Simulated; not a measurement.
# H on Be(0001): molecular dynamics, part 3 of 3

Purpose: to see how the atoms of the slab or sheet move when hot. The start is relaxed first. Runs: 20 steps of 0.5 fs under a Langevin thermostat at 700 K; 20 steps of 0.5 fs under a Nosé-Hoover thermostat at 1050 K. The slab cell is 3×3, 3 layers thick, and the adsorbate is set down on it by hand.

DFT r2SCAN, plane waves, PAW, scalar-relativistic, no spin polarisation. Earlier steps stand in the parts before.

**10. Frames from the trajectory**

Extended XYZ, with forces in eV/Å:

```xyz
28
Lattice="6.870 0.000 0.000 3.435 5.950 0.000 0.000 0.000 15.588" Properties=species:S:1:pos:R:3:forces:R:3 pbc="T T T" time_fs=2.5 T=973 dE=0.2031
Be    0.000    0.000    1.000    0.215    0.044   -0.084
Be    2.290    0.000    1.000   -0.146    0.063    0.317
Be    4.580    0.000    1.000   -0.196   -0.296    0.106
Be    1.145    1.983    1.000   -0.050    0.049    0.287
Be    3.435    1.983    1.000    0.003    0.068    0.172
Be    5.725    1.983    1.000    0.007   -0.051    0.114
Be    2.290    3.966    1.000    0.140    0.011    0.039
Be    4.580    3.966    1.000   -0.221   -0.133   -0.303
Be    6.870    3.966    1.000    0.024    0.413   -0.276
Be    0.224    1.250    2.877   -1.508   -0.069    0.015
Be    2.138    1.343    2.958    1.843    0.518   -0.859
Be    4.515    1.284    2.817   -0.242   -0.282    0.474
Be    1.003    3.357    2.792    0.673   -0.614    0.442
Be    3.643    3.304    2.915   -1.017   -0.748   -0.593
Be    5.752    3.461    2.753   -0.282   -0.884    0.362
Be    2.404    5.347    2.801   -0.959    0.370    0.632
Be    4.549    5.097    2.876   -0.126    2.571   -0.973
Be    6.731    5.339    2.923    1.363   -0.116   -0.809
Be    0.027   -0.013    4.865   -0.304    0.333   -0.534
Be    2.286   -0.013    4.663   -0.576    0.444    0.192
Be    4.452   -0.005    4.760    0.811    0.007   -0.499
Be    1.104    2.005    4.811   -0.120    0.155   -0.412
Be    3.351    2.092    4.650    0.682   -0.784   -0.029
Be    5.679    1.999    4.684   -0.028    0.100   -0.175
Be    2.233    3.996    4.693    0.127   -0.107    0.018
Be    4.627    4.148    4.583   -0.286   -1.572    1.205
Be    6.777    3.971    4.538    0.497    0.041    0.801
H     2.324    2.631    5.507   -0.327    0.469    0.370
28
Lattice="6.870 0.000 0.000 3.435 5.950 0.000 0.000 0.000 15.588" Properties=species:S:1:pos:R:3:forces:R:3 pbc="T T T" time_fs=5.0 T=908 dE=0.4586
Be    0.000    0.000    1.000    0.191    0.046   -0.050
Be    2.290    0.000    1.000   -0.212    0.081    0.242
Be    4.580    0.000    1.000   -0.189   -0.358    0.095
Be    1.145    1.983    1.000   -0.065    0.068    0.273
Be    3.435    1.983    1.000    0.005    0.151    0.163
Be    5.725    1.983    1.000    0.050   -0.056    0.091
Be    2.290    3.966    1.000    0.130    0.023    0.017
Be    4.580    3.966    1.000   -0.248   -0.068   -0.350
Be    6.870    3.966    1.000    0.033    0.451   -0.229
Be    0.264    1.268    2.886   -1.811   -0.288   -0.054
Be    2.163    1.347    2.945    1.749    0.683   -0.687
Be    4.494    1.290    2.783   -0.127   -0.256    0.688
Be    0.999    3.333    2.795    0.652   -0.425    0.417
Be    3.655    3.327    2.916   -1.240   -0.891   -0.671
Be    5.726    3.444    2.743    0.014   -0.722    0.432
Be    2.406    5.342    2.816   -0.966    0.503    0.628
Be    4.567    5.108    2.881   -0.233    2.606   -1.048
Be    6.676    5.391    2.916    1.807   -0.584   -0.674
Be    0.057   -0.021    4.880   -0.452    0.469   -0.560
Be    2.303    0.013    4.693   -0.779    0.382    0.201
Be    4.448    0.024    4.751    0.790   -0.050   -0.551
Be    1.132    1.981    4.836   -0.247    0.377   -0.394
Be    3.309    2.133    4.672    0.948   -0.851   -0.021
Be    5.692    1.974    4.689   -0.083    0.246   -0.228
Be    2.210    4.016    4.677    0.150    0.380   -0.338
Be    4.626    4.154    4.565   -0.152   -1.564    1.373
Be    6.765    3.980    4.535    0.525    0.081    0.625
H     2.309    2.842    5.485   -0.241   -0.435    0.609
28
Lattice="6.870 0.000 0.000 3.435 5.950 0.000 0.000 0.000 15.588" Properties=species:S:1:pos:R:3:forces:R:3 pbc="T T T" time_fs=7.5 T=868 dE=0.7929
Be    0.000    0.000    1.000    0.137    0.053   -0.010
Be    2.290    0.000    1.000   -0.251    0.096    0.159
Be    4.580    0.000    1.000   -0.166   -0.404    0.067
Be    1.145    1.983    1.000   -0.091    0.091    0.250
Be    3.435    1.983    1.000   -0.004    0.237    0.148
Be    5.725    1.983    1.000    0.110   -0.065    0.056
Be    2.290    3.966    1.000    0.116    0.037   -0.002
Be    4.580    3.966    1.000   -0.259    0.002   -0.380
Be    6.870    3.966    1.000    0.042    0.462   -0.174
Be    0.294    1.285    2.896   -1.891   -0.495   -0.105
Be    2.201    1.355    2.926    1.384    0.877   -0.527
Be    4.472    1.295    2.753    0.015   -0.204    0.856
Be    0.998    3.305    2.802    0.637   -0.224    0.392
Be    3.658    3.345    2.913   -1.424   -0.910   -0.676
Be    5.700    3.422    2.736    0.285   -0.473    0.498
Be    2.401    5.341    2.835   -0.922    0.620    0.576
Be    4.584    5.138    2.880   -0.402    2.270   -0.957
Be    6.631    5.441    2.904    2.204   -1.018   -0.468
Be    0.084   -0.026    4.892   -0.602    0.578   -0.586
Be    2.316    0.044    4.726   -0.849    0.250    0.171
Be    4.449    0.053    4.738    0.716   -0.115   -0.583
Be    1.158    1.959    4.858   -0.472    0.596   -0.369
Be    3.271    2.169    4.695    1.116   -0.733    0.075
Be    5.704    1.949    4.694   -0.081    0.395   -0.262
Be    2.187    4.040    4.657    0.147    1.059   -1.005
Be    4.623    4.149    4.555   -0.028   -1.410    1.345
Be    6.756    3.990    4.535    0.523    0.128    0.438
H     2.280    3.032    5.500    0.012   -1.701    1.074
28
Lattice="6.870 0.000 0.000 3.435 5.950 0.000 0.000 0.000 15.588" Properties=species:S:1:pos:R:3:forces:R:3 pbc="T T T" time_fs=10.0 T=973 dE=0.9581
Be    0.000    0.000    1.000    0.048    0.070    0.025
Be    2.290    0.000    1.000   -0.260    0.118    0.077
Be    4.580    0.000    1.000   -0.128   -0.435    0.013
Be    1.145    1.983    1.000   -0.120    0.109    0.217
Be    3.435    1.983    1.000   -0.024    0.324    0.118
Be    5.725    1.983    1.000    0.180   -0.089    0.018
Be    2.290    3.966    1.000    0.094    0.059   -0.008
Be    4.580    3.966    1.000   -0.255    0.075   -0.379
Be    6.870    3.966    1.000    0.051    0.451   -0.112
Be    0.313    1.300    2.906   -1.765   -0.667   -0.134
Be    2.252    1.370    2.902    0.739    1.045   -0.367
Be    4.448    1.298    2.727    0.225   -0.116    0.989
Be    1.002    3.273    2.812    0.621    0.011    0.365
Be    3.651    3.358    2.905   -1.531   -0.819   -0.600
Be    5.673    3.395    2.731    0.509   -0.169    0.556
Be    2.390    5.344    2.860   -0.811    0.747    0.424
Be    4.600    5.185    2.873   -0.602    1.595   -0.723
Be    6.599    5.487    2.887    2.522   -1.420   -0.212
Be    0.110   -0.028    4.900   -0.741    0.648   -0.613
Be    2.324    0.078    4.762   -0.772    0.012    0.063
Be    4.455    0.084    4.721    0.573   -0.197   -0.575
Be    1.184    1.940    4.880   -0.764    0.759   -0.332
Be    3.238    2.204    4.721    1.333   -0.657    0.112
Be    5.717    1.926    4.697   -0.043    0.560   -0.283
Be    2.163    4.072    4.629    0.262    0.631   -0.768
Be    4.620    4.135    4.554    0.056   -1.125    1.126
Be    6.751    4.002    4.538    0.505    0.166    0.258
H     2.248    3.138    5.579    0.099   -1.685    0.746
```

On run 2: Against a set 1050 K the second half averages 898 K with a spread of 31 K (in equilibrium 19 atoms would scatter by about 197 K, over a far longer run). A thermostat time of 5 fs is as short as the fastest vibrations or shorter, so the thermostat can drive swings of its own. The conserved energy strays from its start by at most 0.03 meV/atom, under 0.1 % of the mean kinetic energy, which is good for a step of 0.5 fs. The farthest move is 0.70 Å against a mean nearest distance of 2.1 Å: a large displacement, and the run is too short to tell whether atoms leave their places.

**11. Outcome**

The summary covers parts 1 to 3.

| quantity | value |
| --- | --- |
| relaxation of the start | 10 moves, 1.265 eV lower |
| run 1: length | 20 steps of 0.5 fs |
| run 1: temperature, first and last step | 700 and 573 K |
| run 1: temperature, second half | mean 630 K, from 573 to 687 K |
| run 1: potential energy, second half | +28 meV/atom from this run's first step |
| run 1: mean square displacement, second half | H 0.026, Be 0.010 Å² |
| run 2: length | 20 steps of 0.5 fs |
| run 2: temperature, first and last step | 1050 and 973 K |
| run 2: temperature, second half | mean 898 K, from 868 to 973 K |
| run 2: potential energy, second half | +27 meV/atom from this run's first step |
| run 2: largest change of the conserved energy | 0.03 meV/atom |
| run 2: mean square displacement, second half | H 0.336, Be 0.013 Å² |

**Reading.** Mean temperatures of the second halves: 630 K, 898 K. In the last run: the farthest move is 0.70 Å against a mean nearest distance of 2.1 Å: a large displacement, and the run is too short to tell whether atoms leave their places. A run of 10 fs with 28 atoms shows the motion but fixes no equilibrium value. The nuclei move classically, without zero-point motion, which matters most for hydrogen. The cell holds an odd number of electrons and spin is off, so an unpaired electron is smeared over both spins. Accuracy level and mesh were kept low to afford the steps.

Wall-clock times with 28 atoms in the input: r2SCAN relaxation, 6.8 min; r2SCAN dynamics run (2 runs), 8.7 to 11 min each. They ran on one thread of Intel Xeon Platinum 8259CL (Skylake/Cascade Lake). Launch command: `dft run input.yaml --threads 1 --pin off --max-ram 3072MiB --backend cpu --events-out ev --progress --plain --runs-dir out`. The times give a sense of scale, and aren't a controlled comparison. The hosts were shared, so the times are rough. The program was a development build.
